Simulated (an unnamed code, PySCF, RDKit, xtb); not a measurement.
# SiPH3Se+: a search for the lowest isomer, part 2 of 2

Only the formula SiPH3Se+ is given (charge +1, odd number of electrons). Aim: find the structure of lowest free energy at 298.15 K, then its properties.

xtb, the unnamed code and PySCF; isolated molecules. Earlier steps stand in the parts before.

## (12) c343a at CCSD(T)/def2-SVP

File input.yaml:

```yaml
crystal:
  periodic: [false, false, false]
  atoms:
    - {symbol: P, position_ang: [-2.051825, 0.421484, -1.482806]}
    - {symbol: Se, position_ang: [1.411268, -1.280361, -0.780127]}
    - {symbol: Si, position_ang: [-0.702595, -1.349230, -1.309460]}
    - {symbol: H, position_ang: [-1.097232, 1.314587, -2.034244]}
    - {symbol: H, position_ang: [-2.634824, -0.005335, -2.707037]}
    - {symbol: H, position_ang: [-1.311028, -2.699213, -1.287752]}
basis:
  gaussian:
    orbitals: def2-SVP
total_charge: 1
magnetization:
  spin_polarized: true
  initial_magnetization: 1
correlation:
  method: ccsd_t
  frozen_orbitals: {Se: 9, P: 5, Si: 5, H: 0}
scf:
  omitted_lower_state_checks: [cluster_reference]
```

Run with:

```bash
$ dft run input.yaml --threads 1 --pin off --max-ram 2610MiB --events-out events.jsonl --progress --plain --runs-dir runs
```

Log, shortened:

```text
Warning: RAYON_NUM_THREADS=1 ignored (pool sized by the plan → 1); use --threads N
Functional definition: HF
  name "HF"
[...]
790 factors; integrals over basis functions are off by at most 9.5e-4 eV
[...]
mean field -82464.19880094 eV, -3030.5034096931 hartree, gradient 2.7e-6 eV, S^2 0.764962; 7 other end points of the search recorded, 0 dependent functions left out
19 core orbitals not correlated: weight in the atoms' cores, before any rotation towards them, 1.000 or more for the frozen orbitals, at most 0.000 for the correlated occupied ones
reference -82464.19880094 eV, -3030.5034096931 hartree; 14, 13 occupied and 50, 51 virtual orbitals, 790 factors
second order -11.11815504 eV of doubles, -0.00000000 eV of singles
cycle   1  -11.72258367 eV  change   -6.0e-1 eV  update   9.9e-2
[...]
cycle  16  -12.21165773 eV  change   -1.4e-5 eV  update   2.0e-5
perturbative correction -0.41444366 eV, -0.0152305237 hartree
Total energy: -82476.82490234 eV, -3030.9674103611 hartree
Checks for a lower state left out: cluster_reference
```

Wall time 24 s (1 thread of Arm Neoverse V1, shared host).

## (13) The ranking

Energies in kcal/mol from c969a; G adds the thermal terms to the CCSD(T)/def2-SVP + MP2/def2-TZVPP - MP2/def2-SVP energy. The columns left of the relaxed level are at the tight-binding geometries, except for labels with r, relaxed at the screening level.

```csv
label,SMILES,spin,r2SCAN-D4/def2-SVP,B3LYP/6-31G*,HF/def2-SVP,MP2/def2-SVP,CCSD(T)/def2-SVP + MP2/def2-TZVPP - MP2/def2-SVP,G,share at equilibrium,T1
c969a,[SiH2]1[PH][Se]1 ‡,doublet,0.0,0.0,0.0,0.0,0.0,0.0,99.8 %,0.029
c343a,[PH2][SiH][Se] ‡,doublet,9.1,3.1,-6.3,0.7,4.8,3.9,0.1 %,0.019
c168ar,[SiH2]1[P][SeH+]1,doublet,4.9,5.8,0.6,2.4,5.2,4.9,< 0.1 %,0.013
c477b,[PH][SiH]=[SeH+],doublet,6.7,6.2,-1.5,2.8,6.9,5.7,< 0.1 %,0.019
```

‡ marks the bonded skeleton alone, with all bonds drawn single: no Lewis structure was assigned that passes a check against the bond lengths.

Lowest found: c969a, `[SiH2]1[PH][Se]1` ‡, a doublet of point group C1. Bond lengths: P1–Se2 2.267 Å, P1–Si3 2.247 Å, Se2–Si3 2.362 Å, Si3–H4 1.472 Å, Si3–H5 1.470 Å, P1–H6 1.422 Å. Angles: P1–Se2–Si3 58.0°, Se2–P1–Si3 63.1°, P1–Si3–Se2 58.9°, Se2–P1–H6 101.2°, Si3–P1–H6 112.3°, P1–Si3–H4 123.7°, P1–Si3–H5 110.9°, Se2–Si3–H4 112.1°, Se2–Si3–H5 114.3°, H4–Si3–H5 120.9°.

```xyz
6

P    -1.0877   -2.0558   -1.4196
Se    0.6902   -0.7954   -2.0456
Si   -1.4972    0.0907   -1.9417
H    -1.6125    1.1666   -0.9431
H    -2.1719    0.1935   -3.2442
H    -0.8250   -2.2330   -0.0334
```

‡ marks the bonded skeleton alone, with all bonds drawn single: no Lewis structure was assigned that passes a check against the bond lengths.

## (14) Density, orbitals and dipole (PBE0/def2-TZVPD)

File input.yaml:

```yaml
crystal:
  periodic: [false, false, false]
  atoms:
    - {symbol: P, position_ang: [-1.087713, -2.055785, -1.419551]}
    - {symbol: Se, position_ang: [0.690165, -0.795365, -2.045626]}
    - {symbol: Si, position_ang: [-1.497186, 0.090658, -1.941664]}
    - {symbol: H, position_ang: [-1.612480, 1.166564, -0.943069]}
    - {symbol: H, position_ang: [-2.171898, 0.193511, -3.244167]}
    - {symbol: H, position_ang: [-0.825001, -2.232957, -0.033352]}
basis:
  gaussian: {orbitals: def2-TZVPD}
total_charge: 1
magnetization: {spin_polarized: true, initial_magnetization: 1}
output: {forces: true, orbitals: {seedname: orbitals}}
hamiltonian: {xc: pbe0}
```

Run with:

```bash
$ dft run input.yaml --threads 1 --pin off --max-ram 2610MiB --events-out events.jsonl --progress --plain --runs-dir runs
```

Log, shortened:

```text
Warning: RAYON_NUM_THREADS=1 ignored (pool sized by the plan → 1); use --threads N
Functional definition: PBE0
  name "PBE0"
[...]
1194 factors; their error is unknown
[...]
mean field -82543.06056889 eV, -3033.4015262106 hartree, gradient 8.2e-5 eV, S^2 0.758748; 2 other end points of the search recorded, 0 dependent functions left out
[...]
reference -82543.06059879 eV, -3033.4015273097 hartree; 33, 32 occupied and 137, 138 virtual orbitals, 1194 factors
[...]
Atom 1 at     0.690165    -0.795365    -2.045626 Å, force    -0.653389    -0.213838     0.198721 eV/Å
Atom 2 at    -1.497186     0.090658    -1.941664 Å, force     0.265520    -0.348605     0.071508 eV/Å
Atom 3 at    -1.612480     1.166564    -0.943069 Å, force     0.008898     0.004596    -0.004869 eV/Å
Atom 4 at    -2.171898     0.193511    -3.244167 Å, force     0.004442    -0.010561    -0.013546 eV/Å
Atom 5 at    -0.825001    -2.232957    -0.033352 Å, force     0.046380     0.019827    -0.039602 eV/Å
Dipole moment:    -0.530318     0.102081     0.204150 e Å
```

Wall time 22 s (1 thread of Arm Neoverse V1, shared host); peak memory 0.54 GiB.

## (15) Frequencies after a tight-binding relaxation (GFN2-xTB)

File start.xyz:

```xyz
6
c969a
P     -1.087713    -2.055785    -1.419551
Se     0.690165    -0.795365    -2.045626
Si    -1.497186     0.090658    -1.941664
H     -1.612480     1.166564    -0.943069
H     -2.171898     0.193511    -3.244167
H     -0.825001    -2.232957    -0.033352
```

Run with:

```bash
$ xtb start.xyz --gfn 2 --ohess tight --chrg 1 --uhf 1
```

Log, shortened:

```text
[...]
         ::                     SUMMARY                     ::
         :::::::::::::::::::::::::::::::::::::::::::::::::::::
         :: total energy              -8.505803153248 Eh    ::
         :: gradient norm              0.000099521583 Eh/a0 ::
         :: HOMO-LUMO gap              2.795138674325 eV    ::
         ::.................................................::
         :: SCC energy                -8.545287388403 Eh    ::
         :: -> isotropic ES            0.114876658869 Eh    ::
         :: -> anisotropic ES         -0.010099528451 Eh    ::
         :: -> anisotropic XC          0.001936944029 Eh    ::
         :: -> dispersion             -0.003831036166 Eh    ::
         :: repulsion energy           0.039484235156 Eh    ::
         :: add. restraining           0.000000000000 Eh    ::
         :: total charge               1.000000000000 e     ::
         :::::::::::::::::::::::::::::::::::::::::::::::::::::
[...]
          | TOTAL ENERGY               -8.505803153262 Eh   |
          | TOTAL ENTHALPY             -8.474808578908 Eh   |
          | TOTAL FREE ENERGY          -8.511124846876 Eh   |
          | GRADIENT NORM               0.000099466642 Eh/α |
[...]
```

## (16) Electronic excitations (TD-PBE0/def2-SVPD)

File mol.xyz:

```xyz
6

P     -1.087713    -2.055785    -1.419551
Se     0.690165    -0.795365    -2.045626
Si    -1.497186     0.090658    -1.941664
H     -1.612480     1.166564    -0.943069
H     -2.171898     0.193511    -3.244167
H     -0.825001    -2.232957    -0.033352
```

File job.py:

```python
from pyscf import gto, dft, tdscf

molecule = gto.Mole()
molecule.atom = 'mol.xyz'
molecule.verbose = 3
molecule.spin = 1
molecule.basis = 'def2-svpd'
molecule.max_memory = 1860
molecule.charge = 1
molecule.build()

mf = dft.UKS(molecule)
mf.xc = 'pbe0'
mf = mf.density_fit(auxbasis='def2-universal-jkfit')
mf.max_cycle = 100
mf.grids.level = 2
mf.kernel()
if not mf.converged:
    mf = mf.newton().run(mf.mo_coeff, mf.mo_occ)

e_final = mf.e_tot
print(f'total energy: {e_final:.8f} hartree')

td = tdscf.TDA(mf)
td.nstates = 5
td.kernel()
td.analyze()
roots = td.e * 27.211386
osc = td.oscillator_strength()
print('state   eV      nm      f')
for i, (w, f) in enumerate(zip(roots, osc), 1):
    print('%3d %9.4f %8.1f %9.5f' % (i, w, 1239.842 / w, f))
```

Run with:

```bash
$ OMP_NUM_THREADS=1 python job.py
```

Log:

```text
WARN: HOMO -0.247166824076998 >= LUMO -0.247166824076997

converged SCF energy = -3032.89127017427  <S^2> = 0.75737694  2S+1 = 2.0073634
total energy: -3032.89127017 hartree
Excitation energies (eV)
[1.57860246 2.45850044 3.01578962 4.42189883 4.48477157]

** Excitation energies and oscillator strengths **
state   eV      nm      f
  1    1.5786    785.4   0.00774
  2    2.4585    504.3   0.00686
  3    3.0158    411.1   0.01468
  4    4.4219    280.4   0.00054
  5    4.4848    276.5   0.00423
```

The roots found:

```csv
excited state,energy (eV),strength
1,1.579,0.0077
2,2.458,0.0069
3,3.016,0.0147
4,4.422,0.0005
5,4.485,0.0042
```

## (17) One electron fewer at the same geometry (PBE0/def2-TZVPD)

File input.yaml:

```yaml
crystal:
  periodic: [false, false, false]
  atoms:
    - symbol: P
      position_ang: [-1.087713, -2.055785, -1.419551]
    - symbol: Se
      position_ang: [0.690165, -0.795365, -2.045626]
    - symbol: Si
      position_ang: [-1.497186, 0.090658, -1.941664]
    - symbol: H
      position_ang: [-1.612480, 1.166564, -0.943069]
    - symbol: H
      position_ang: [-2.171898, 0.193511, -3.244167]
    - symbol: H
      position_ang: [-0.825001, -2.232957, -0.033352]
basis:
  gaussian:
    orbitals: def2-TZVPD
total_charge: 2
hamiltonian:
  xc: pbe0
```

Run with:

```bash
$ dft run input.yaml --threads 1 --pin off --max-ram 2610MiB --events-out events.jsonl --progress --plain --runs-dir runs
```

Log, shortened:

```text
Warning: RAYON_NUM_THREADS=1 ignored (pool sized by the plan → 1); use --threads N
Functional definition: PBE0
  name "PBE0"
[...]
1194 factors; their error is unknown
[...]
mean field -82527.82016169 eV, -3032.8414515763 hartree, gradient 2.7e-5 eV, S^2 0.000000; 0 other end points of the search recorded, 0 dependent functions left out
reference -82527.82019090 eV, -3032.8414526500 hartree; 32, 32 occupied and 138, 138 virtual orbitals, 1194 factors
Total energy: -82527.82019090 eV, -3032.8414526500 hartree
```

Run time: 7.2 s. Hardware: 1 thread of Arm Neoverse V1, shared host.

Difference from the parent: 15.24 eV. Only this spin of the product was run; a higher spin can lie lower.

## (18) One electron more at the same geometry (PBE0/def2-TZVPD)

File input.yaml:

```yaml
crystal:
  periodic: [false, false, false]
  atoms:
    - {symbol: P, position_ang: [-1.087713, -2.055785, -1.419551]}
    - {symbol: Se, position_ang: [0.690165, -0.795365, -2.045626]}
    - {symbol: Si, position_ang: [-1.497186, 0.090658, -1.941664]}
    - {symbol: H, position_ang: [-1.612480, 1.166564, -0.943069]}
    - {symbol: H, position_ang: [-2.171898, 0.193511, -3.244167]}
    - {symbol: H, position_ang: [-0.825001, -2.232957, -0.033352]}
basis:
  gaussian:
    orbitals: def2-TZVPD
hamiltonian:
  xc: pbe0
scf:
  lower_state_search: off
```

Run with:

```bash
$ dft run input.yaml --threads 1 --pin off --max-ram 2610MiB --events-out events.jsonl --progress --plain --runs-dir runs
```

Log, shortened:

```text
Warning: RAYON_NUM_THREADS=1 ignored (pool sized by the plan → 1); use --threads N
Functional definition: PBE0
  name "PBE0"
[...]
1194 factors; their error is unknown
[...]
mean field -82551.32377601 eV, -3033.7051934715 hartree, gradient 2.9e-6 eV, S^2 0.000000; 0 other end points of the search recorded, 0 dependent functions left out
reference -82551.32381195 eV, -3033.7051947922 hartree; 33, 33 occupied and 137, 137 virtual orbitals, 1194 factors
Total energy: -82551.32381195 eV, -3033.7051947922 hartree
Checks for a lower state left out: stability, starts, cluster_reference, orbital_swaps, neighbouring_geometries, increment
```

It took 4.5 s on 1 thread of Arm Neoverse V1, shared host.

Parent less the species with the added electron: 8.26 eV.

## (19) The quartet at the same geometry (PBE0/def2-TZVPD)

Edit input.yaml of step 18 so:

```diff
@@ -10,7 +10,5 @@
 basis:
-  gaussian:
-    orbitals: def2-TZVPD
-hamiltonian:
-  xc: pbe0
-scf:
-  lower_state_search: off
+  gaussian: {orbitals: def2-TZVPD}
+total_charge: 1
+magnetization: {spin_polarized: true, initial_magnetization: 3}
+hamiltonian: {xc: pbe0}
```

Run with:

```bash
$ dft run input.yaml --threads 1 --pin off --max-ram 2610MiB --events-out events.jsonl --progress --plain --runs-dir runs
```

Log, shortened:

```text
Warning: RAYON_NUM_THREADS=1 ignored (pool sized by the plan → 1); use --threads N
Functional definition: PBE0
  name "PBE0"
[...]
1194 factors; their error is unknown
[...]
mean field -82538.63868192 eV, -3033.2390248618 hartree, gradient 1.7e-5 eV, S^2 3.765426; 6 other end points of the search recorded, 0 dependent functions left out
reference -82538.63872023 eV, -3033.2390262696 hartree; 34, 31 occupied and 136, 139 virtual orbitals, 1194 factors
Total energy: -82538.63872023 eV, -3033.2390262696 hartree
```

Run time: 34 s. Hardware: 1 thread of Arm Neoverse V1, shared host; peak memory 0.55 GiB.

It lies 4.42 eV above the doublet.

## (20) Stability of the SCF solution (PBE0/def2-SVP)

File geometry.xyz:

```xyz
6

P     -1.087713    -2.055785    -1.419551
Se     0.690165    -0.795365    -2.045626
Si    -1.497186     0.090658    -1.941664
H     -1.612480     1.166564    -0.943069
H     -2.171898     0.193511    -3.244167
H     -0.825001    -2.232957    -0.033352
```

File job.py:

```python
from pyscf import gto, dft

system = gto.Mole()
system.atom = 'geometry.xyz'
system.max_memory = 1860
system.spin = 1
system.charge = 1
system.basis = 'def2-svp'
system.verbose = 3
system.build()

calc0 = dft.UKS(system, xc='pbe0')
calc0 = calc0.density_fit(auxbasis='def2-universal-jkfit')
calc0.max_cycle = 100
calc0.grids.level = 3
calc0.kernel()
if not calc0.converged:
    calc0 = calc0.newton().run(calc0.mo_coeff, calc0.mo_occ)

e_final = calc0.e_tot
print('E = %.10f Eh' % e_final)
mo_i, mo_e, stable_i, stable_e = calc0.stability(internal=True, external=True, return_status=True)
print('stable: internal', stable_i, 'external', stable_e)
```

Run with:

```bash
$ OMP_NUM_THREADS=1 python job.py
```

Log:

```text
WARN: HOMO -0.24663300850079 >= LUMO -0.246633008500788

converged SCF energy = -3032.88181062488  <S^2> = 0.75633027  2S+1 = 2.0063203
E = -3032.8818106249 Eh
<class 'pyscf.df.df_jk.DFUKS'> wavefunction is stable in the internal stability analysis
<class 'pyscf.df.df_jk.DFUKS'> wavefunction is stable in the real -> complex stability analysis
<class 'pyscf.df.df_jk.DFUKS'> wavefunction has an UHF/UKS -> GHF/GKS instability
stable: internal True external False
```

The stability test raises a flag; for an open shell a flag towards a general spinor solution can be the free rotation of the spin.

## (21) Summary of results

This closing draws on all 2 parts.

| quantity | value |
| --- | --- |
| lowest structure found | [SiH2]1[PH][Se]1 ‡, doublet, C1 |
| next finalist | [PH2][SiH][Se] ‡, doublet, 3.9 kcal/mol higher in G |
| share at equilibrium, among the finalists | 99.8 % |
| funnel | 71 starts, 32 minima at GFN2-xTB, 16 screening runs, 3 rescued, 6 relaxed, 4 ranked |
| harmonic wavenumbers, lowest and highest (B3LYP/6-31G*) | 281 and 2415 cm⁻¹ |
| rotational constants, same geometry | 0.1909, 0.113, 0.07403 cm⁻¹ |
| HOMO energy (highest over α and β) (PBE0/def2-TZVPD) | -13.09 eV |
| LUMO energy (lowest over α and β) (PBE0/def2-TZVPD) | -10.22 eV |
| lowest excitation (TD-PBE0/def2-SVPD) | 1.58 eV (f = 0.008) |
| strongest of the states computed, same level | 3.02 eV (f = 0.015) |
| vertical ionisation energy (to the singlet ion of charge +2) | 15.24 eV |
| vertical recombination energy (electron added) | 8.26 eV |
| vertical quartet less doublet | +4.42 eV |

`[SiH2]1[PH][Se]1` ‡ comes out lowest. Among the finalists first place is clear (3.9 kcal/mol); structures outside the list aren't covered. r2SCAN-D4/def2-SVP, B3LYP/6-31G* and MP2/def2-SVP already put its bonding pattern lowest among the structures in one piece; HF/def2-SVP favours the doublet [PH2][SiH][Se] ‡. 13 minima inside the window were never screened. The stability test raises a flag; for an open shell a flag towards a general spinor solution can be the free rotation of the spin. The search is not exhaustive (a finite list of starts, one conformer a finalist), so a lower isomer can't be ruled out. Patterns outside the rules of the enumeration were met only by chance.

‡ marks the bonded skeleton alone, with all bonds drawn single: no Lewis structure was assigned that passes a check against the bond lengths.
